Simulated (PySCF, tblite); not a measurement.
# C6H17BN2: geometry, infrared bands, NMR shifts, electronic excitations and core binding energies, part 3 of 3

tblite 0.8.0 and PySCF 2.14.0. Atoms count from 0.

**8. Core holes by ΔSCF: SCAN, X2C**

What the job is given:

```
{"job": {"kind": "xps"}, "charge": 0, "multiplicity": 1}
C     -1.179505    -0.799563    -1.166505
N     -0.895792    -0.145348     0.120317
C     -1.581293    -0.861954     1.200023
B     -1.390994     1.435429     0.058229
C     -0.152640     2.101610    -0.760782
C      1.031851     1.131707    -0.568980
C      0.570303     0.021122     0.377291
C      1.392072    -1.258393     0.312808
N      2.715394    -0.999421     0.841570
H     -0.691869    -0.247113    -1.977949
H     -0.832694    -1.843988    -1.171186
H     -2.262382    -0.770651    -1.336525
H     -1.337935    -0.383879     2.156137
H     -2.664461    -0.786556     1.038150
H     -1.291345    -1.924309     1.226251
H     -2.501894     1.439301    -0.462826
H     -1.429659     1.779891     1.237547
H     -0.359006     2.238083    -1.835009
H      0.086905     3.101069    -0.368602
H      1.925353     1.614889    -0.144186
H      1.355704     0.684891    -1.526759
H      0.627223     0.398153     1.409720
H      1.386215    -1.647017    -0.728348
H      0.921756    -2.033959     0.940720
H      3.223494    -0.364788     0.228870
H      3.259208    -1.857522     0.880875
```

Method: delta-SCF UKS SCAN, pcX-2 on the ionised atom, pcseg-1 elsewhere, spin-free X2C.

The program printed:

```text
ground state, core basis on atom 0 (C), 242 functions
  cycle   1  E = -372.99170523  |g| = 6.76e-01
  cycle   2  E = -372.89240352  |g| = 9.20e-01
  cycle   3  E = -373.11948184  |g| = 8.55e-02
  cycle   4  E = -373.12091312  |g| = 4.01e-02
  cycle   5  E = -373.12129867  |g| = 1.05e-02
  cycle   6  E = -373.12132184  |g| = 4.38e-03
  cycle   7  E = -373.12132677  |g| = 1.30e-03
  cycle   8  E = -373.12132635  |g| = 3.23e-04
  E(ground) = -373.14451016 Eh
hole in C 1s of atom 0
  cycle   1  E = -361.83607744  |g| = 1.51e+00
  cycle   2  E = -358.60161105  |g| = 2.61e+00
  cycle   3  E = -361.92966196  |g| = 9.99e-01
  cycle   4  E = -362.34734834  |g| = 3.47e-01
  cycle   5  E = -362.39051400  |g| = 1.48e-01
  cycle   6  E = -362.39744406  |g| = 6.37e-02
  cycle   7  E = -362.39925143  |g| = 1.23e-02
  cycle   8  E = -362.39932636  |g| = 4.46e-03
  cycle   9  E = -362.39934000  |g| = 2.12e-03
  cycle  10  E = -362.39934401  |g| = 1.17e-03
  cycle  11  E = -362.39934535  |g| = 4.37e-04
  E(ion) = -362.42143121 Eh   <S^2> = 0.7714   hole on atom = 1.000   binding energy = 291.790 eV
ground state, core basis on atom 1 (N), 242 functions
  cycle   1  E = -373.13340845  |g| = 7.48e-02
  cycle   2  E = -373.13334719  |g| = 2.63e-02
  cycle   3  E = -373.13336647  |g| = 2.48e-02
  cycle   4  E = -373.13352806  |g| = 2.47e-03
  cycle   5  E = -373.13352864  |g| = 6.37e-04
  cycle   6  E = -373.13352889  |g| = 1.26e-04
  E(ground) = -373.15489216 Eh
hole in N 1s of atom 1
  cycle   1  E = -357.47828610  |g| = 1.88e+00
  cycle   2  E = -353.26649751  |g| = 3.22e+00
  cycle   3  E = -357.69968878  |g| = 1.00e+00
  cycle   4  E = -358.15492114  |g| = 3.51e-01
  cycle   5  E = -358.19539406  |g| = 1.36e-01
  cycle   6  E = -358.20220379  |g| = 3.61e-02
  cycle   7  E = -358.20280629  |g| = 7.97e-03
  cycle   8  E = -358.20283822  |g| = 2.40e-03
  cycle   9  E = -358.20284216  |g| = 1.22e-03
  cycle  10  E = -358.20284307  |g| = 5.87e-04
  cycle  11  E = -358.20284322  |g| = 1.59e-04
  E(ion) = -358.22245511 Eh   <S^2> = 0.7684   hole on atom = 1.000   binding energy = 406.332 eV
ground state, core basis on atom 2 (C), 242 functions
  cycle   1  E = -373.12113775  |g| = 5.62e-02
  cycle   2  E = -373.12112443  |g| = 1.36e-02
  cycle   3  E = -373.12108724  |g| = 1.83e-02
  cycle   4  E = -373.12116822  |g| = 2.08e-03
  cycle   5  E = -373.12116669  |g| = 3.27e-04
  E(ground) = -373.14424044 Eh
hole in C 1s of atom 2
  cycle   1  E = -361.83739991  |g| = 1.51e+00
  cycle   2  E = -358.55235171  |g| = 2.62e+00
  cycle   3  E = -361.94719480  |g| = 9.80e-01
  cycle   4  E = -362.34388997  |g| = 3.58e-01
  cycle   5  E = -362.39000737  |g| = 1.50e-01
  cycle   6  E = -362.39727530  |g| = 6.36e-02
  cycle   7  E = -362.39912437  |g| = 1.17e-02
  cycle   8  E = -362.39919041  |g| = 4.74e-03
  cycle   9  E = -362.39920298  |g| = 2.06e-03
  cycle  10  E = -362.39920768  |g| = 1.04e-03
  cycle  11  E = -362.39920912  |g| = 3.70e-04
  E(ion) = -362.42129175 Eh   <S^2> = 0.7706   hole on atom = 1.000   binding energy = 291.786 eV
ground state, core basis on atom 3 (B), 242 functions
  cycle   1  E = -373.11411969  |g| = 5.30e-02
  cycle   2  E = -373.11399761  |g| = 3.64e-02
  cycle   3  E = -373.11430437  |g| = 1.55e-02
  cycle   4  E = -373.11436566  |g| = 4.79e-03
  cycle   5  E = -373.11437354  |g| = 6.58e-04
  cycle   6  E = -373.11437175  |g| = 1.62e-04
  E(ground) = -373.13942977 Eh
hole in B 1s of atom 3
  cycle   1  E = -365.58529189  |g| = 1.18e+00
  cycle   2  E = -362.60602800  |g| = 2.26e+00
  cycle   3  E = -365.70334802  |g| = 8.03e-01
  cycle   4  E = -365.96495238  |g| = 2.87e-01
  cycle   5  E = -366.00243139  |g| = 1.34e-01
  cycle   6  E = -366.00908692  |g| = 5.70e-02
  cycle   7  E = -366.01054536  |g| = 1.07e-02
  cycle   8  E = -366.01060587  |g| = 4.57e-03
  cycle   9  E = -366.01062043  |g| = 2.31e-03
  cycle  10  E = -366.01062403  |g| = 1.18e-03
  cycle  11  E = -366.01062645  |g| = 5.20e-04
  cycle  12  E = -366.01062679  |g| = 2.59e-04
  E(ion) = -366.03641448 Eh   <S^2> = 0.7748   hole on atom = 1.000   binding energy = 193.283 eV
ground state, core basis on atom 4 (C), 242 functions
  cycle   1  E = -373.12117523  |g| = 5.74e-02
  cycle   2  E = -373.12113434  |g| = 1.98e-02
  cycle   3  E = -373.12112738  |g| = 2.07e-02
  cycle   4  E = -373.12123911  |g| = 1.51e-03
  cycle   5  E = -373.12123998  |g| = 3.58e-04
  E(ground) = -373.14485220 Eh
hole in C 1s of atom 4
  cycle   1  E = -361.93048208  |g| = 1.51e+00
  cycle   2  E = -361.23204751  |g| = 1.84e+00
  cycle   3  E = -362.45943796  |g| = 3.30e-01
  cycle   4  E = -362.50009677  |g| = 9.63e-02
  cycle   5  E = -362.50353942  |g| = 4.26e-02
  cycle   6  E = -362.50437425  |g| = 8.34e-03
  cycle   7  E = -362.50440583  |g| = 5.22e-03
  cycle   8  E = -362.50441851  |g| = 2.07e-03
  cycle   9  E = -362.50442165  |g| = 1.04e-03
  cycle  10  E = -362.50442311  |g| = 5.56e-04
  cycle  11  E = -362.50442282  |g| = 1.19e-04
  E(ion) = -362.52729397 Eh   <S^2> = 0.7688   hole on atom = 1.000   binding energy = 288.918 eV
ground state, core basis on atom 5 (C), 242 functions
  cycle   1  E = -373.12211459  |g| = 5.87e-02
  cycle   2  E = -373.12204878  |g| = 2.55e-02
  cycle   3  E = -373.12209583  |g| = 2.15e-02
  cycle   4  E = -373.12221129  |g| = 1.36e-03
  cycle   5  E = -373.12221087  |g| = 3.43e-04
  E(ground) = -373.14534093 Eh
hole in C 1s of atom 5
  cycle   1  E = -361.88403148  |g| = 1.52e+00
  cycle   2  E = -361.03118172  |g| = 1.95e+00
  cycle   3  E = -362.40469669  |g| = 3.54e-01
  cycle   4  E = -362.45133843  |g| = 1.19e-01
  cycle   5  E = -362.45660092  |g| = 5.32e-02
  cycle   6  E = -362.45777281  |g| = 1.19e-02
  cycle   7  E = -362.45781897  |g| = 7.89e-03
  cycle   8  E = -362.45784835  |g| = 2.18e-03
  cycle   9  E = -362.45785249  |g| = 1.23e-03
  cycle  10  E = -362.45785318  |g| = 6.55e-04
  cycle  11  E = -362.45785376  |g| = 1.36e-04
  E(ion) = -362.48002749 Eh   <S^2> = 0.7696   hole on atom = 1.000   binding energy = 290.218 eV
ground state, core basis on atom 6 (C), 242 functions
  cycle   1  E = -373.12224152  |g| = 5.92e-02
  cycle   2  E = -373.12218454  |g| = 2.58e-02
  cycle   3  E = -373.12222645  |g| = 2.23e-02
  cycle   4  E = -373.12234042  |g| = 3.12e-03
  cycle   5  E = -373.12234386  |g| = 6.04e-04
  cycle   6  E = -373.12234292  |g| = 7.86e-05
  E(ground) = -373.14604268 Eh
hole in C 1s of atom 6
  cycle   1  E = -361.83808193  |g| = 1.52e+00
  cycle   2  E = -359.41711411  |g| = 2.68e+00
  cycle   3  E = -362.25891749  |g| = 5.72e-01
  cycle   4  E = -362.35086933  |g| = 4.01e-01
  cycle   5  E = -362.41247937  |g| = 1.17e-01
  cycle   6  E = -362.41778287  |g| = 3.43e-02
  cycle   7  E = -362.41838739  |g| = 8.76e-03
  cycle   8  E = -362.41843237  |g| = 3.92e-03
  cycle   9  E = -362.41844311  |g| = 1.82e-03
  cycle  10  E = -362.41844663  |g| = 9.29e-04
  cycle  11  E = -362.41844727  |g| = 3.45e-04
  E(ion) = -362.44092203 Eh   <S^2> = 0.7728   hole on atom = 1.000   binding energy = 291.301 eV
ground state, core basis on atom 7 (C), 242 functions
  cycle   1  E = -373.12320242  |g| = 5.87e-02
  cycle   2  E = -373.12316814  |g| = 2.29e-02
  cycle   3  E = -373.12319077  |g| = 2.09e-02
  cycle   4  E = -373.12329392  |g| = 1.88e-03
  cycle   5  E = -373.12329443  |g| = 5.70e-04
  cycle   6  E = -373.12329357  |g| = 4.46e-05
  E(ground) = -373.14621519 Eh
hole in C 1s of atom 7
  cycle   1  E = -361.84091610  |g| = 1.51e+00
  cycle   2  E = -357.01081635  |g| = 3.06e+00
  cycle   3  E = -362.10432759  |g| = 7.11e-01
  cycle   4  E = -362.34322810  |g| = 3.71e-01
  cycle   5  E = -362.40009437  |g| = 1.27e-01
  cycle   6  E = -362.40594538  |g| = 5.21e-02
  cycle   7  E = -362.40715418  |g| = 1.14e-02
  cycle   8  E = -362.40721066  |g| = 6.88e-03
  cycle   9  E = -362.40723950  |g| = 2.36e-03
  cycle  10  E = -362.40724524  |g| = 1.36e-03
  cycle  11  E = -362.40724587  |g| = 6.17e-04
  cycle  12  E = -362.40724636  |g| = 1.73e-04
  E(ion) = -362.42918196 Eh   <S^2> = 0.7720   hole on atom = 1.000   binding energy = 291.625 eV
ground state, core basis on atom 8 (N), 242 functions
  cycle   1  E = -373.13483261  |g| = 7.49e-02
  cycle   2  E = -373.13477961  |g| = 2.64e-02
  cycle   3  E = -373.13473701  |g| = 3.03e-02
  cycle   4  E = -373.13491998  |g| = 2.42e-03
  cycle   5  E = -373.13491990  |g| = 5.88e-04
  cycle   6  E = -373.13492046  |g| = 1.39e-04
  E(ground) = -373.15717996 Eh
hole in N 1s of atom 8
  cycle   1  E = -357.55288680  |g| = 1.85e+00
  cycle   2  E = -350.99864503  |g| = 3.32e+00
  cycle   3  E = -357.73128410  |g| = 8.89e-01
  cycle   4  E = -358.14413698  |g| = 4.49e-01
  cycle   5  E = -358.23308433  |g| = 1.59e-01
  cycle   6  E = -358.24186597  |g| = 7.15e-02
  cycle   7  E = -358.24415400  |g| = 1.37e-02
  cycle   8  E = -358.24422829  |g| = 6.03e-03
  cycle   9  E = -358.24424707  |g| = 1.61e-03
  cycle  10  E = -358.24424861  |g| = 7.18e-04
  cycle  11  E = -358.24424832  |g| = 3.56e-04
  E(ion) = -358.26546323 Eh   <S^2> = 0.7651   hole on atom = 1.000   binding energy = 405.224 eV
```

Wall time 3.7 min (1 thread of Arm Neoverse V1, shared host); peak memory 1.1 GiB.

Binding energies by hole, beside the orbital energy of the ground state; the difference holds orbital relaxation and, for a density functional, its self-interaction error:

```tsv
hole	stands for	environment	ΔSCF (eV)	−ε (eV)	⟨S²⟩
C1s on C0	C0	methyl carbon bonded to N	291.79	274.7	0.771
N1s on N1	N1	donor nitrogen of a Lewis adduct	406.33	387.8	0.768
C1s on C2	C2	methyl carbon bonded to N	291.79	274.7	0.771
B1s on B3	B3	boron bonded to C, N, 2 H, in a 5-membered ring	193.28	177.9	0.775
C1s on C4	C4	sp3 CH2 bonded to B	288.92	272.2	0.769
C1s on C5	C5	sp3 CH2 in a ring	290.22	273.5	0.770
C1s on C6	C6	sp3 CH bonded to N	291.30	274.7	0.773
C1s on C7	C7	sp3 CH2 bonded to N	291.63	274.7	0.772
N1s on N8	N8	amine nitrogen	405.22	385.9	0.765
```

**9. Side by side: NMR shifts**

Shifts (ppm) of some atoms, chosen among heavy atoms and hydrogens apart, with basis size and wall time:

```tsv
run	C6	C7	C5	C4	H15	H16	B3	functions	time
PBE0/pcSseg-1	72.0	43.5	30.4	7.3	2.43	2.43	-4.0	238	87 s
WP04/pcSseg-1	74.0	45.6	32.5	10.7	1.90	1.87	-1.5	238	50 s
```

**10. Summary of results**

This closing draws on all 3 parts.

| quantity | value |
| --- | --- |
| strongest single infrared mode (GFN2-xTB) | 2437 cm⁻¹, 257 km/mol |
| zero-point energy (GFN2-xTB) | 146.6 kcal/mol |
| point group | C1 |
| rotational constants (main isotopes) | 2.12, 1.38, 1.05 GHz |
| 13C shifts against TMS (PBE0/pcSseg-1) | 72.0, 49.1, 43.5, 41.2, 30.4, 7.3 ppm |
| 1H shifts against TMS (PBE0/pcSseg-1, means over atoms taken as alike) | 2.67, 2.66, 2.45, 2.43, 2.43, 2.42, 2.15, 2.04, 1.11, 0.90, 0.69, 0.17 ppm |
| 15N shifts against NH3 (PBE0/pcSseg-1) | 72.9, 29.9 ppm |
| 11B shifts against BF3·OEt2 (PBE0/pcSseg-1) | -4.0 ppm |
| potential on the surface of density 0.002 e/bohr³, 1st and 99th percentile | -1.57 V and 1.46 V |
| lowest singlet (CAM-B3LYP/def2-SVPD) | 6.46 eV (192 nm), f = 0.010 |
| brightest single state of those computed | state 8, 7.98 eV, f = 0.040 |
| lowest triplet | 6.16 eV |
| C1s binding energies, SCAN/pcX-2 | C0 291.79, C2 291.79, C7 291.63, C6 291.30, C5 290.22, C4 288.92 eV |
| N1s binding energies, SCAN/pcX-2 | N1 406.33, N8 405.22 eV |
| B1s binding energies, SCAN/pcX-2 | B3 193.28 eV |
| range of the shift of C4 | 7.3 to 10.7 ppm |

What this shows: All 72 modes are real, so the xTB geometry is a minimum. The strongest single mode, at 2437 cm⁻¹, moves mainly H16. GFN2-xTB is a fitted tight-binding method: band positions and strengths are rough. Its intensities can rank the bands wrongly. The start of the PBE0/def2-SVP relaxation was shaken at random by about 0.01 Å, so part of the energy gained, and of the first lengths quoted, undoes that. The optimisation took 6 steps and gained 0.162 eV; among the close pairs (by a distance rule), C0–H10 changed most, from 1.062 to 1.101 Å (PBE0/def2-SVP). H21 (hydrogen on an sp3 CH bonded to N) lies farthest downfield among hydrogen, at 2.67 ppm; its carbon carries N, hence the downfield position. At PBE0/pcSseg-1: The largest span, 83 ppm, is at C2, where the paramagnetic term is -112 ppm. At SCAN/pcX-2: C0 (methyl carbon bonded to N) binds its C1s electron 2.87 eV more tightly than C4 (sp3 CH2 bonded to B). Across the 2 runs the shift of C4 moves most, between 7.3 (PBE0/pcSseg-1) and 10.7 ppm (WP04/pcSseg-1). These values are for one conformer; the search (at its own cheap level) found 1 more, at 0.64 kcal/mol, and measured spectra average over such forms.
